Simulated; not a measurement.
# triplet BrCl: levels of theory compared

Wanted: a comparison of 6 runs (UHF/STO-3G, U-revPBE/def2-TZVPPD, U-wB97M-V/def2-TZVPPD, U-wB97X/def2-TZVPPD, UB3LYP/def2-TZVPPD, UCAM-B3LYP/def2-TZVPPD) of triplet BrCl. 

The results are computed with an electronic-structure code.

35 further runs of the same task are left out: 35 set aside as unsound or not needed.

## 1. The system as given

BrCl has 2 atoms, charge 0, and is taken as a triplet. SMILES of the parent species: `ClBr`. The bond length is the one measured for the parent species. That shape belongs to the parent species and isn't relaxed for this state.

Bond lengths: Cl1–Br2 2.136 Å.

## 2. A single-point energy at UHF/STO-3G (run 1)

Contents of in.yaml:

```yaml
basis:
  gaussian:
    orbitals: STO-3G
crystal:
  periodic: [false, false, false]
  atoms:
    - {symbol: Cl, position_ang: [0.000000, 0.000000, 0.000000]}
    - {symbol: Br, position_ang: [0.000000, 0.000000, 2.136065]}
hamiltonian:
  xc: hf
accuracy: high
output: {orbitals: {seedname: orbitals}}
magnetization:
  spin_polarized: true
  initial_magnetization: 2
```

Started as:

```sh
$ dft run in.yaml --threads 1 --pin off --max-ram 3480MiB --events-out events.jsonl --progress --plain --runs-dir runs
```

The program printed:

```text
Warning: RAYON_NUM_THREADS=1 ignored (pool sized by the plan → 1); use --threads N
Functional definition: HF
  name "HF"
  exchange = exact_x
  correlation = 0
370 factors; integrals over basis functions are off by at most 5.9e-9 eV
mean field evaluation 1: about -81609.4004 eV, gradient 2.9e0 eV
mean field evaluation 2: about -81609.5090 eV, gradient 2.9e0 eV
mean field evaluation 4: about -81609.6722 eV, gradient 5.9e-1 eV
mean field evaluation 8: about -81609.7205 eV, gradient 9.5e-3 eV
mean field evaluation 16: about -81609.7085 eV, gradient 6.0e-1 eV
mean field -81609.72047516 eV, -2999.1019104069 hartree, gradient 2.8e-8 eV, S^2 2.000000; 0 other end points of the search recorded, 0 dependent functions left out
reference -81609.72047516 eV, -2999.1019104069 hartree; 27, 25 occupied and 0, 2 virtual orbitals, 370 factors
Total energy: -81609.72047516 eV, -2999.1019104069 hartree
```

Wall time 0.22 s (1 thread of Arm Neoverse V1, shared host).

## 3. A single-point energy at U-revPBE/def2-TZVPPD (run 2)

Contents of run.yaml:

```yaml
crystal:
  periodic: [false, false, false]
  atoms:
    - {symbol: Cl, position_ang: [0.000000, 0.000000, 0.000000]}
    - {symbol: Br, position_ang: [0.000000, 0.000000, 2.136065]}
basis:
  gaussian: {orbitals: def2-TZVPPD.json}
magnetization: {spin_polarized: true, initial_magnetization: 2}
hamiltonian: {xc: {name: revPBE}}
accuracy: high
output: {orbitals: {seedname: orbitals}}
```

The basis set def2-TZVPPD is read from a file made from the Basis Set Exchange's data (not shown).

Started as:

```sh
$ dft run run.yaml --threads 1 --pin off --max-ram 3480MiB --events-out events.jsonl --progress --plain --runs-dir runs
```

The program printed:

```text
Warning: RAYON_NUM_THREADS=1 ignored (pool sized by the plan → 1); use --threads N
Functional definition: revPBE
  name "revPBE"
  parameter kappa = 1.245
  parameter beta = 0.06672455060314922
  exchange = pbe_x(kappa = kappa, mu = beta*pi^2/3)
  correlation = pbe_c(beta = beta)
1351 factors; integrals over basis functions are off by at most 4.2e-9 eV
mean field evaluation 1: about -82557.8716 eV, gradient 1.0e1 eV
mean field evaluation 2: about -82554.8499 eV, gradient 2.4e1 eV
mean field evaluation 4: about -82558.2232 eV, gradient 2.8e0 eV
mean field evaluation 8: about -82558.2723 eV, gradient 9.8e-2 eV
mean field evaluation 16: about -82558.2724 eV, gradient 2.1e-5 eV
mean field evaluation 32: about -82558.2724 eV, gradient 1.6e-8 eV
mean field -82558.27239197 eV, -3033.9605503980 hartree, gradient 3.7e-8 eV, S^2 2.002941; 1 other end points of the search recorded, 0 dependent functions left out
reference -82558.27239720 eV, -3033.9605505901 hartree; 27, 25 occupied and 81, 83 virtual orbitals, 1351 factors
Total energy: -82558.27239720 eV, -3033.9605505901 hartree
```

Wall time 11 s (1 thread of Arm Neoverse V1, shared host); peak memory 0.23 GiB.

Runs 3 to 4 aren't shown in full; the table further down has their settings and results.

## 4. A single-point energy at UB3LYP/def2-TZVPPD (run 5)

Contents of molecule.yaml:

```yaml
crystal:
  periodic: [false, false, false]
  atoms:
    - {symbol: Cl, position_ang: [0.000000, 0.000000, 0.000000]}
    - {symbol: Br, position_ang: [0.000000, 0.000000, 2.136065]}
basis:
  gaussian:
    orbitals: def2-TZVPPD.json
magnetization:
  spin_polarized: true
  initial_magnetization: 2
hamiltonian:
  xc: {name: B3LYP}
accuracy: high
output: {orbitals: {seedname: orbitals}}
```

The basis set def2-TZVPPD is read from a file made from the Basis Set Exchange's data (not shown).

Started as:

```sh
$ dft run molecule.yaml --threads 1 --pin off --max-ram 3480MiB --events-out events.jsonl --progress --plain --runs-dir runs
```

The program printed:

```text
Warning: RAYON_NUM_THREADS=1 ignored (pool sized by the plan → 1); use --threads N
Functional definition: B3LYP
  name "B3LYP"
  parameter a0 = 0.2
  parameter ax = 0.72
  parameter ac = 0.81
  exchange = (1 - a0 - ax)*slater_x + ax*b88_x + a0*exact_x
  correlation = (1 - ac)*vwn_rpa_c + ac*lyp_c
1351 factors; integrals over basis functions are off by at most 4.2e-9 eV
mean field evaluation 1: about -82567.1685 eV, gradient 8.7e0 eV
mean field evaluation 2: about -82566.4412 eV, gradient 1.5e1 eV
mean field evaluation 4: about -82567.4622 eV, gradient 5.4e-1 eV
mean field evaluation 8: about -82567.5360 eV, gradient 8.7e-2 eV
mean field evaluation 16: about -82567.5361 eV, gradient 2.6e-5 eV
mean field evaluation 32: about -82567.5361 eV, gradient 7.5e-6 eV
mean field -82567.53606639 eV, -3034.3009841539 hartree, gradient 4.3e-8 eV, S^2 2.005022; 1 other end points of the search recorded, 0 dependent functions left out
reference -82567.53609688 eV, -3034.3009852743 hartree; 27, 25 occupied and 81, 83 virtual orbitals, 1351 factors
Total energy: -82567.53609688 eV, -3034.3009852743 hartree
```

Run time: 16 s. Hardware: 1 thread of Arm Neoverse V1, shared host; peak memory 0.38 GiB.

## 5. The energy at UCAM-B3LYP/def2-TZVPPD (run 6)

Contents of input.yaml:

```yaml
crystal:
  periodic: [false, false, false]
  atoms:
    - {symbol: Cl, position_ang: [0.000000, 0.000000, 0.000000]}
    - {symbol: Br, position_ang: [0.000000, 0.000000, 2.136065]}
basis:
  gaussian: {orbitals: def2-TZVPPD.json}
magnetization: {spin_polarized: true, initial_magnetization: 2}
accuracy: high
hamiltonian: {xc: {name: CAM-B3LYP}}
output: {orbitals: {seedname: orbitals}}
```

The basis set def2-TZVPPD is read from a file made from the Basis Set Exchange's data (not shown).

Started as:

```sh
$ dft run input.yaml --threads 1 --pin off --max-ram 3480MiB --events-out events.jsonl --progress --plain --runs-dir runs
```

The program printed:

```text
Warning: RAYON_NUM_THREADS=1 ignored (pool sized by the plan → 1); use --threads N
Functional definition: CAM-B3LYP
  name "CAM-B3LYP"
  parameter alpha = 0.19
  parameter beta = 0.46
  parameter omega = 0.33/bohr
[... 1 set-up line as earlier in the session ...]
  exchange = (1 - alpha - beta)*b88_x + beta*b88_x_sr(omega) + alpha*exact_x + beta*exact_x_lr(omega)
  correlation = (1 - ac)*vwn5_c + ac*lyp_c
1351 factors; integrals over basis functions are off by at most 4.2e-9 eV
337 factors; integrals over basis functions are off by at most 1.3e-9 eV
mean field evaluation 1: about -82569.6939 eV, gradient 8.2e0 eV
mean field evaluation 2: about -82569.7245 eV, gradient 8.3e0 eV
mean field evaluation 4: about -82569.9604 eV, gradient 5.1e-1 eV
mean field evaluation 8: about -82570.0319 eV, gradient 5.2e-2 eV
mean field evaluation 16: about -82570.0319 eV, gradient 4.2e-4 eV
mean field -82570.03192105 eV, -3034.3927051207 hartree, gradient 4.1e-8 eV, S^2 2.007613; 0 other end points of the search recorded, 0 dependent functions left out
reference -82570.03193589 eV, -3034.3927056663 hartree; 27, 25 occupied and 81, 83 virtual orbitals, 1351 factors
Total energy: -82570.03193589 eV, -3034.3927056663 hartree
```

Run time: 14 s. Hardware: 1 thread of Arm Neoverse V1, shared host; peak memory 0.45 GiB.

## 6. All runs side by side

| run | level | energy (Eh) | HOMO energy (eV) | LUMO energy (eV) | ⟨S²⟩ | wall time |
| --- | --- | --- | --- | --- | --- | --- |
| 1 | UHF/STO-3G | -2999.101910 | -5.89 | 0.94 | 2.000 | 0.22 s |
| 2 | U-revPBE/def2-TZVPPD | -3033.960551 | -4.66 | – | 2.003 | 11 s |
| 3 | U-wB97M-V/def2-TZVPPD | -3034.081721 | -7.89 | -3.92 | 2.006 | 79 s |
| 4 | U-wB97X/def2-TZVPPD | -3034.274894 | -8.12 | -3.84 | 2.010 | 50 s |
| 5 | UB3LYP/def2-TZVPPD | -3034.300985 | -5.67 | – | 2.005 | 16 s |
| 6 | UCAM-B3LYP/def2-TZVPPD | -3034.392706 | -7.18 | -4.87 | 2.008 | 14 s |

## 7. Outcome

| quantity | value |
| --- | --- |
| run 6: total energy | -3034.39271 Eh |
| run 6: HOMO energy (highest over α and β) | -7.18 eV |
| run 6: LUMO energy (lowest over α and β) | -4.87 eV |
| run 6: ⟨S²⟩ | 2.008 |

**Reading.** Totals of different functionals can't be ranked against each other. In run 1 the basis is minimal, so the values are rough. All runs together took 2.8 min, the longest 79 s.
